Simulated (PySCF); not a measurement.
# GeF2 (SMILES [F][Ge][F]) at 5 levels

Wanted: a comparison of 5 runs (HF/STO-3G, B3LYP/6-31G*, B3LYP/def2-TZVP, MP2/6-31G*) of GeF2. The job is set up through a Python script.

The calculation is run with PySCF 2.14.0.

## Step 1: The molecule

The species is GeF2 (3 atoms), meant as a singlet with charge 0. As SMILES, `[F][Ge][F]`. The coordinates come from a PBE0-D4/def2-TZVP relaxation.

Bond lengths: F1–Ge2 1.745 Å, Ge2–F3 1.745 Å. Angles: F1–Ge2–F3 97.2°.

## Step 2: Energy and forces at HF/STO-3G (run 1)

Contents of input.py:

```python
from pyscf import gto

molecule = gto.M(
    atom='''
F     -1.277266    -2.082100    -0.940139
Ge     1.204700    -0.557847     0.605090
F      0.052156     2.517304     0.310104
''',
    unit='bohr',
    verbose=3,
    basis='sto-3g',
    max_memory=1860,
)

calc0 = molecule.RHF()
calc0.conv_tol = 1e-10
calc0.kernel()
if not calc0.converged:
    calc0 = calc0.newton().run(calc0.mo_coeff, calc0.mo_occ)

e_final = calc0.e_tot
print(f'total energy: {e_final:.8f} hartree')
grad = calc0.nuc_grad_method().kernel()
calc0.analyze()
```

Command:

```sh
OMP_NUM_THREADS=1 python input.py
```

Log:

```text
converged SCF energy = -2247.81961375107
total energy: -2247.81961375 hartree
--------------- RHF gradients ---------------
         x                y                z
0 F    -0.0358667748    -0.0357001418    -0.0238573713
1 Ge     0.0454923193    -0.0194270381     0.0230318907
2 F    -0.0096255445     0.0551271799     0.0008254806
----------------------------------------------
**** MO energy ****
MO #1   energy= -400.519710729157  occ= 2
MO #2   energy= -50.366280698535   occ= 2
MO #3   energy= -45.4301915291653  occ= 2
MO #4   energy= -45.4288866743371  occ= 2
MO #5   energy= -45.428165205769   occ= 2
MO #6   energy= -25.8100663563531  occ= 2
MO #7   energy= -25.8098433116393  occ= 2
MO #8   energy= -6.47079782975772  occ= 2
MO #9   energy= -4.51333867552478  occ= 2
MO #10  energy= -4.50922138805658  occ= 2
MO #11  energy= -4.50511611410345  occ= 2
MO #12  energy= -1.41969036706303  occ= 2
MO #13  energy= -1.40041781942086  occ= 2
MO #14  energy= -0.650632094504818 occ= 2
MO #15  energy= -0.650388241844919 occ= 2
MO #16  energy= -0.645691577596682 occ= 2
MO #17  energy= -0.642241524852293 occ= 2
MO #18  energy= -0.641805606188098 occ= 2
MO #19  energy= -0.568847275249297 occ= 2
MO #20  energy= -0.455671302372131 occ= 2
MO #21  energy= -0.445249053579245 occ= 2
MO #22  energy= -0.440273298211939 occ= 2
MO #23  energy= -0.39691795387606  occ= 2
MO #24  energy= -0.389482957382912 occ= 2
MO #25  energy= -0.25971104933337  occ= 2
MO #26  energy= 0.188310503135557  occ= 0
MO #27  energy= 0.421615021448486  occ= 0
MO #28  energy= 0.486044721833953  occ= 0
 ** Mulliken atomic charges  **
charge of    0F =     -0.26521
charge of    1Ge =      0.53044
charge of    2F =     -0.26522
Dipole moment(X, Y, Z, Debye):  0.77074, -0.32903,  0.39022
```

It took 1.4 s on 1 thread of Intel Xeon Platinum 8259CL at 2.50GHz (Skylake/Cascade Lake), shared host; peak memory 0.12 GiB.

## Step 3: Energy and gradient at B3LYP/6-31G(d) (spherical functions) (run 2)

Contents of input.py:

```python
# [F][Ge][F]
import pyscf.grad
from pyscf import gto, dft

molecule = gto.M(
    atom='''
F     -1.277266    -2.082100    -0.940139
Ge     1.204700    -0.557847     0.605090
F      0.052156     2.517304     0.310104
''',
    max_memory=1860,
    basis='6-31g*',
    spin=0,
    unit='bohr',
    verbose=4,
)

myscf = dft.RKS(molecule, xc='b3lyp')
myscf.grids.level = 5
myscf.conv_tol = 1e-10
myscf.kernel()
if not myscf.converged:
    myscf = myscf.newton().run(myscf.mo_coeff, myscf.mo_occ)

etot = myscf.e_tot
print('E(%s) = %.9f' % ('B3LYP', etot))
grad = myscf.Gradients().kernel()
myscf.analyze()
```

Command:

```sh
OMP_NUM_THREADS=1 python input.py
```

Log:

```text
PySCF version 2.14.0

[INPUT] num. atoms = 3
[INPUT] num. electrons = 50
[INPUT] charge = 0
[INPUT] spin (= nelec alpha-beta = 2S) = 0
[INPUT] symmetry False subgroup None
[INPUT] Mole.unit = bohr
[INPUT] Symbol           X                Y                Z      unit          X                Y                Z       unit  Magmom
[INPUT]  1 F     -0.675900059483  -1.101799870857  -0.497500133897 AA   -1.277266000000  -2.082100000000  -0.940139000000 Bohr   0.0
[INPUT]  2 Ge     0.637499785995  -0.295199919580   0.320199838556 AA    1.204700000000  -0.557847000000   0.605090000000 Bohr   0.0
[INPUT]  3 F      0.027599766613   1.332099909758   0.164099969815 AA    0.052156000000   2.517304000000   0.310104000000 Bohr   0.0

nuclear repulsion = 191.062734910281
number of shells = 24
number of NR pGTOs = 149
number of NR cGTOs = 60
basis = 6-31g*
ecp = {}

[... 53 lines left out ...]
converged SCF energy = -2276.51462390848
[... 17 lines left out ...]
DFT Exchange-Correlation Energy =     -100.064799429111972
[... 7 lines left out ...]
MO #6   energy= -24.6697024629023  occ= 2
[... 5 lines left out ...]
MO #12  energy= -1.27607588792443  occ= 2
[... 5 lines left out ...]
MO #18  energy= -1.12240187540714  occ= 2
[... 5 lines left out ...]
MO #24  energy= -0.380278254625324 occ= 2
[... 5 lines left out ...]
MO #30  energy= 0.169152592738908  occ= 0
[... 5 lines left out ...]
MO #36  energy= 0.541512236394101  occ= 0
[... 5 lines left out ...]
MO #42  energy= 1.34647023992733   occ= 0
[... 5 lines left out ...]
MO #48  energy= 1.84210859223402   occ= 0
[... 5 lines left out ...]
MO #54  energy= 2.37190263101361   occ= 0
[... 5 lines left out ...]
MO #60  energy= 3.53212223662917   occ= 0
[... 27 lines left out ...]
pop of  1 Ge 4px          0.52810
pop of  1 Ge 4py          0.38429
pop of  1 Ge 4pz          0.33841
pop of  1 Ge 5px          0.01059
pop of  1 Ge 5py          0.01722
pop of  1 Ge 5pz          0.00358
pop of  1 Ge 3dxy         1.99934
pop of  1 Ge 3dyz         1.99950
pop of  1 Ge 3dz^2        1.99940
pop of  1 Ge 3dxz         1.99935
pop of  1 Ge 3dx2-y2      1.99939
pop of  1 Ge 4dxy         0.00432
pop of  1 Ge 4dyz         0.00524
pop of  1 Ge 4dz^2        0.00353
pop of  1 Ge 4dxz         0.00271
pop of  1 Ge 4dx2-y2      0.00508
pop of  1 Ge 5dxy         0.00165
pop of  1 Ge 5dyz         0.00246
pop of  1 Ge 5dz^2        0.00151
pop of  1 Ge 5dxz         0.00105
pop of  1 Ge 5dx2-y2      0.00203
pop of  2 F 1s            1.99997
pop of  2 F 2s            1.87785
pop of  2 F 3s            0.00205
pop of  2 F 2px           1.89163
pop of  2 F 2py           1.78120
pop of  2 F 2pz           1.87320
pop of  2 F 3px           0.00075
pop of  2 F 3py           0.00062
pop of  2 F 3pz           0.00039
pop of  2 F 3dxy          0.00229
pop of  2 F 3dyz          0.00143
pop of  2 F 3dz^2         0.00103
pop of  2 F 3dxz          0.00023
pop of  2 F 3dx2-y2       0.00242
 ** Mulliken atomic charges  **
charge of    0F =     -0.43505
charge of    1Ge =      0.87011
charge of    2F =     -0.43506
Dipole moment(X, Y, Z, Debye):  1.79722, -0.76709,  0.90994
```

It took 13 s on 1 thread of Intel Xeon Platinum 8259CL at 2.50GHz (Skylake/Cascade Lake), shared host; peak memory 0.59 GiB.

Runs 3 to 4 aren't shown in full; the table further down has their settings and results.

## Step 4: Energy and forces at MP2/6-31G(d) (spherical functions) (run 5)

Contents of input.py:

```python
# [F][Ge][F]
from pyscf import gto, scf, mp

mol = gto.Mole()
mol.atom = '''
F       -0.675900      -1.101800      -0.497500
Ge       0.637500      -0.295200       0.320200
F        0.027600       1.332100       0.164100
'''
mol.max_memory = 1860
mol.spin = 0
mol.verbose = 4
mol.basis = '6-31g*'
mol.build()

hf = scf.RHF(mol)
hf.conv_tol = 1e-10
hf.kernel()
if not hf.converged:
    hf = hf.newton().run(hf.mo_coeff, hf.mo_occ)

pt = mp.MP2(hf, frozen=11).run()
e_tot = pt.e_tot
print(f'total energy: {e_tot:.8f} hartree')
grad = pt.nuc_grad_method().kernel()
hf.analyze()
```

Command:

```sh
OMP_NUM_THREADS=1 python input.py
```

Log:

```text
PySCF version 2.14.0

[INPUT] num. atoms = 3
[INPUT] num. electrons = 50
[INPUT] charge = 0
[INPUT] spin (= nelec alpha-beta = 2S) = 0
[INPUT] symmetry False subgroup None
[INPUT] Mole.unit = angstrom
[INPUT] Symbol           X                Y                Z      unit          X                Y                Z       unit  Magmom
[INPUT]  1 F     -0.675900000000  -1.101800000000  -0.497500000000 AA   -1.277265887594  -2.082100244046  -0.940138746971 Bohr   0.0
[INPUT]  2 Ge     0.637500000000  -0.295200000000   0.320200000000 AA    1.204700404410  -0.557847151972   0.605090305086 Bohr   0.0
[INPUT]  3 F      0.027600000000   1.332100000000   0.164100000000 AA    0.052156441038   2.517304170533   0.310104057041 Bohr   0.0

nuclear repulsion = 191.062717693672
number of shells = 24
number of NR pGTOs = 149
number of NR cGTOs = 60
basis = 6-31g*
ecp = {}

[... 48 lines left out ...]
total energy: -2274.60944528 hartree
[... 12 lines left out ...]
DFT Exchange-Correlation Energy =      -97.721850595668911
[... 7 lines left out ...]
MO #6   energy= -26.2652961720202  occ= 2
[... 5 lines left out ...]
MO #12  energy= -1.71491288436579  occ= 2
[... 5 lines left out ...]
MO #18  energy= -1.51985935194019  occ= 2
[... 5 lines left out ...]
MO #24  energy= -0.598493500364524 occ= 2
[... 5 lines left out ...]
MO #30  energy= 0.291869844398125  occ= 0
[... 5 lines left out ...]
MO #36  energy= 0.739706830679518  occ= 0
[... 5 lines left out ...]
MO #42  energy= 1.68343665683864   occ= 0
[... 5 lines left out ...]
MO #48  energy= 2.14154584459518   occ= 0
[... 5 lines left out ...]
MO #54  energy= 2.72500428291957   occ= 0
[... 5 lines left out ...]
MO #60  energy= 4.01871200924238   occ= 0
[... 27 lines left out ...]
pop of  1 Ge 4px          0.52312
pop of  1 Ge 4py          0.34087
pop of  1 Ge 4pz          0.26026
pop of  1 Ge 5px          0.00762
pop of  1 Ge 5py          0.01254
pop of  1 Ge 5pz          0.00258
pop of  1 Ge 3dxy         1.99970
pop of  1 Ge 3dyz         1.99987
pop of  1 Ge 3dz^2        1.99981
pop of  1 Ge 3dxz         1.99977
pop of  1 Ge 3dx2-y2      1.99974
pop of  1 Ge 4dxy         0.00397
pop of  1 Ge 4dyz         0.00431
pop of  1 Ge 4dz^2        0.00318
pop of  1 Ge 4dxz         0.00241
pop of  1 Ge 4dx2-y2      0.00456
pop of  1 Ge 5dxy         0.00167
pop of  1 Ge 5dyz         0.00240
pop of  1 Ge 5dz^2        0.00166
pop of  1 Ge 5dxz         0.00112
pop of  1 Ge 5dx2-y2      0.00209
pop of  2 F 1s            1.99999
pop of  2 F 2s            1.87440
pop of  2 F 3s            0.00153
pop of  2 F 2px           1.92426
pop of  2 F 2py           1.80796
pop of  2 F 2pz           1.91913
pop of  2 F 3px           0.00184
pop of  2 F 3py           0.00194
pop of  2 F 3pz           0.00143
pop of  2 F 3dxy          0.00248
pop of  2 F 3dyz          0.00165
pop of  2 F 3dz^2         0.00110
pop of  2 F 3dxz          0.00027
pop of  2 F 3dx2-y2       0.00266
 ** Mulliken atomic charges  **
charge of    0F =     -0.54061
charge of    1Ge =      1.08123
charge of    2F =     -0.54062
Dipole moment(X, Y, Z, Debye):  2.16223, -0.92288,  1.09475
```

Run time: 8.1 s. Hardware: 1 thread of Intel Xeon Platinum 8259CL at 2.50GHz (Skylake/Cascade Lake), shared host; peak memory 0.35 GiB.

## Step 5: Overview of the runs

```csv
run,level,integration grid,Cartesian functions,energy (Eh),dipole moment (D) of the reference,HOMO energy (eV),LUMO energy (eV),wall time
1,HF/STO-3G,–,no,-2247.819614,0.92,-7.07,5.12,1.4 s
2,B3LYP/6-31G* (spherical functions),5,no,-2276.514624,2.16,-8.51,-2.60,13 s
3,B3LYP/6-31G* (Cartesian functions),5,yes,-2276.523315,2.16,-8.50,-2.58,14 s
4,B3LYP/def2-TZVP,5,no,-2276.911033,2.55,-8.79,-2.84,32 s
5,MP2/6-31G* (spherical functions),–,no,-2274.609445,2.59,-11.63,0.54,8.1 s
```

## Step 6: Results

| quantity | value |
| --- | --- |
| run 5: total energy | -2274.60945 Eh |
| run 5: dipole moment (Hartree–Fock density) | 2.59 D |
| run 5: HOMO energy (Hartree–Fock orbitals) | -11.63 eV |
| run 5: LUMO energy (Hartree–Fock orbitals) | 0.54 eV |
| run 5: HOMO–LUMO gap (Hartree–Fock orbitals) | 12.17 eV |
| run 5: correlation energy (11 core orbitals frozen) | -586.2 mEh |
| run 5: largest force on an atom | 0.077 eV/Å |

In words: Over runs 1, 2, 3, 4 the dipole moment (its size) runs from 0.92 D (HF/STO-3G) to 2.55 D (B3LYP/def2-TZVP). The two ends differ in method and basis. Over runs 1, 2, 3, 4 the HOMO–LUMO gap runs from 5.91 eV (B3LYP/6-31G*) to 12.19 eV (HF/STO-3G). In run 1 the basis is minimal, so the values are rough. All runs together took 69 s, the longest 32 s.
